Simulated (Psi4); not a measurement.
**PBE0/cc-pVDZ run of CH3FGeO (SMILES C[O][Ge][F])**

Aim: the vertical singlet–triplet gap of CH3FGeO at PBE0/cc-pVDZ, from 2 runs. 

Program for the calculation: Psi4 1.11.

### 1 The structure to begin with

The species is CH3FGeO (7 atoms), meant as a singlet with charge 0. SMILES: `C[O][Ge][F]`. The coordinates come from a PBE0-D4/def2-TZVP relaxation. This is one conformer, not always the lowest.

Bond lengths: C1–O2 1.413 Å, O2–Ge3 1.764 Å, Ge3–F4 1.768 Å, C1–H5 1.092 Å, C1–H6 1.093 Å, C1–H7 1.093 Å. Angles: C1–O2–Ge3 128.6°, O2–Ge3–F4 99.1°, O2–C1–H5 112.1°, O2–C1–H6 109.1°, O2–C1–H7 109.0°, H5–C1–H6 109.1°, H5–C1–H7 109.1°, H6–C1–H7 108.4°.

### 2 The energy at PBE0/cc-pVDZ

Contents of job.in:

```
memory 1.6 GB

molecule mol {
  0 1
  C     -0.95393375     0.92880039     0.74625285
  O      0.77932305     1.17956705    -1.26970698
  Ge     2.72441815    -1.15405574    -2.64259301
  F      1.82812105    -3.76168882    -0.75626840
  H     -1.03651478    -1.00571224     1.46227008
  H     -0.39306303     2.19416100     2.28014354
  H     -2.83213254     1.49004905     0.09391939
  units bohr
  symmetry c1
}

set basis cc-pVDZ
set puream true
set scf_type pk
set dft_radial_points 99
set dft_spherical_points 590

e, wfn = energy("pbe0", return_wfn=True)
```

The run is started by

```
$ psi4 -n 1 job.in job.out
```

job.out, shortened:

```text
[...]
  Running in c1 symmetry.
[...]
  Nuclear repulsion =  275.689803729214759
[...]
  Multiplicity = 1
[...]
  Nalpha       = 29
  Nbeta        = 29
[...]
    Number of basis functions: 84
[...]
   @RKS iter   1: -2291.05311451422449   -3.71029e+00   1.21117e-02 ADIIS/DIIS
[...]
   @RKS iter   9: -2291.52029078018404   -2.11976e-08   2.58318e-07 DIIS
[...]
    Orbital Energies [Eh]
    ---------------------
    Doubly Occupied:
       1A   -399.168557     2A    -49.983958     3A    -44.466711
       4A    -44.465355     5A    -44.464275     6A    -24.739264
       7A    -19.228116     8A    -10.276310     9A     -6.334090
      10A     -4.490511    11A     -4.487496    12A     -4.482735
      13A     -1.289144    14A     -1.283256    15A     -1.280217
      16A     -1.276131    17A     -1.273321    18A     -1.154541
      19A     -1.032159    20A     -0.704752    21A     -0.547747
      22A     -0.467341    23A     -0.461986    24A     -0.461821
      25A     -0.403798    26A     -0.393414    27A     -0.328082
      28A     -0.309677    29A     -0.295070
[...]
  @RKS Final Energy: -2291.52029078018404
   => Energetics <=
    Nuclear Repulsion Energy =            275.6898037292147592
    One-Electron Energy =               -3740.0296454187528070
    Two-Electron Energy =                1251.5307326227418798
    DFT Exchange-Correlation Energy =     -78.7111817133878020
    Empirical Dispersion Energy =           0.0000000000000000
    VV10 Nonlocal Energy =                  0.0000000000000000
    Total Energy =                      -2291.5202907801835863
[...]
 Multipole Moments:
 ------------------------------------------------------------------------------------
     Multipole            Electronic (a.u.)      Nuclear  (a.u.)        Total (a.u.)
 ------------------------------------------------------------------------------------
 L = 1.  Multiply by 2.5417464519 to convert [e a0] to [Debye]
 Dipole X            :          9.0340179           -9.0828499           -0.0488320
 Dipole Y            :         -4.6626050            4.9614130            0.2988080
 Dipole Z            :         -8.4779676            8.4307046           -0.0472630
 Magnitude           :                                                    0.3064385
[...]
```

Run time: 20 s. Hardware: 1 thread of INTEL XEON PLATINUM 8581C at 2.10GHz (Emerald Rapids), shared host; peak memory 0.95 GiB.

### 3 The triplet at the same level

Contents of input.inp:

```
memory 1600 mb

molecule {
  0 3
  C     -0.95393375     0.92880039     0.74625285
  O      0.77932305     1.17956705    -1.26970698
  Ge     2.72441815    -1.15405574    -2.64259301
  F      1.82812105    -3.76168882    -0.75626840
  H     -1.03651478    -1.00571224     1.46227008
  H     -0.39306303     2.19416100     2.28014354
  H     -2.83213254     1.49004905     0.09391939
  units au
  symmetry c1
}

set globals {
  basis                cc-pVDZ
  reference            uks
  puream               true
  scf_type             pk
  dft_radial_points    99
  dft_spherical_points 590
  maxiter              100
}

E = energy('pbe0')
```

The run is started by

```
$ psi4 -i input.inp -o input.out -n 1
```

input.out, shortened:

```text
[...]
  Running in c1 symmetry.
[...]
  Nuclear repulsion =  275.689803729214759
[...]
  Multiplicity = 3
[...]
  Nalpha       = 30
  Nbeta        = 28
[...]
    Number of basis functions: 84
[...]
   @UKS iter   1: -2290.76268779130214   -3.41986e+00   1.25136e-02 DIIS/ADIIS
[...]
   @UKS iter  13: -2291.38448269612718   -2.76132e-08   3.95742e-07 DIIS
[...]
   @S^2 Observed:                2.003284909E+00
[...]
    Orbital Energies [Eh]
    ---------------------
    Alpha Occupied:
       1A   -399.187317     2A    -50.002161     3A    -44.484335
       4A    -44.484186     5A    -44.483745     6A    -24.756683
       7A    -19.238445     8A    -10.284756     9A     -6.354107
      10A     -4.509377    11A     -4.508172    12A     -4.505069
      13A     -1.313000    14A     -1.301081    15A     -1.298504
      16A     -1.296504    17A     -1.295646    18A     -1.171868
      19A     -1.046430    20A     -0.714828    21A     -0.568042
      22A     -0.486513    23A     -0.471432    24A     -0.469585
      25A     -0.419995    26A     -0.407694    27A     -0.362454
      28A     -0.329498    29A     -0.324432    30A     -0.164452
    Alpha Virtual:
[...]
  @UKS Final Energy: -2291.38448269612718
   => Energetics <=
    Nuclear Repulsion Energy =            275.6898037292147592
    One-Electron Energy =               -3739.1635711124445152
    Two-Electron Energy =                1250.7906877598629762
    DFT Exchange-Correlation Energy =     -78.7014030727606126
    Empirical Dispersion Energy =           0.0000000000000000
    VV10 Nonlocal Energy =                  0.0000000000000000
    Total Energy =                      -2291.3844826961271792
  UHF NO Occupations:
  HONO-2 :   28  A 1.9991710
  HONO-1 :   29  A 1.0000000
[...]
 Multipole Moments:
 ------------------------------------------------------------------------------------
     Multipole            Electronic (a.u.)      Nuclear  (a.u.)        Total (a.u.)
 ------------------------------------------------------------------------------------
 L = 1.  Multiply by 2.5417464519 to convert [e a0] to [Debye]
 Dipole X            :          9.1214855           -9.0828499            0.0386356
 Dipole Y            :         -4.6091602            4.9614130            0.3522528
 Dipole Z            :         -8.5951530            8.4307046           -0.1644484
 Magnitude           :                                                    0.3906636
[...]
```

Run time: 31 s. Hardware: 1 thread of INTEL XEON PLATINUM 8581C at 2.10GHz (Emerald Rapids), shared host; peak memory 0.93 GiB.

### 4 What came out

At PBE0/cc-pVDZ:

| quantity | value |
| --- | --- |
| singlet: total energy | -2291.52029 Eh |
| singlet: dipole moment | 0.78 D |
| singlet: HOMO energy | -8.03 eV |
| singlet: LUMO energy | -1.77 eV |
| singlet: HOMO–LUMO gap | 6.26 eV |
| triplet: total energy | -2291.38448 Eh |
| triplet: dipole moment | 0.99 D |
| triplet: HOMO energy (highest over α and β) | -4.47 eV |
| triplet: ⟨S²⟩ | 2.003 |
| vertical energy of the triplet above the singlet | 3.696 eV |

At this shape the triplet lies 3.70 eV (357 kJ/mol) above the singlet.
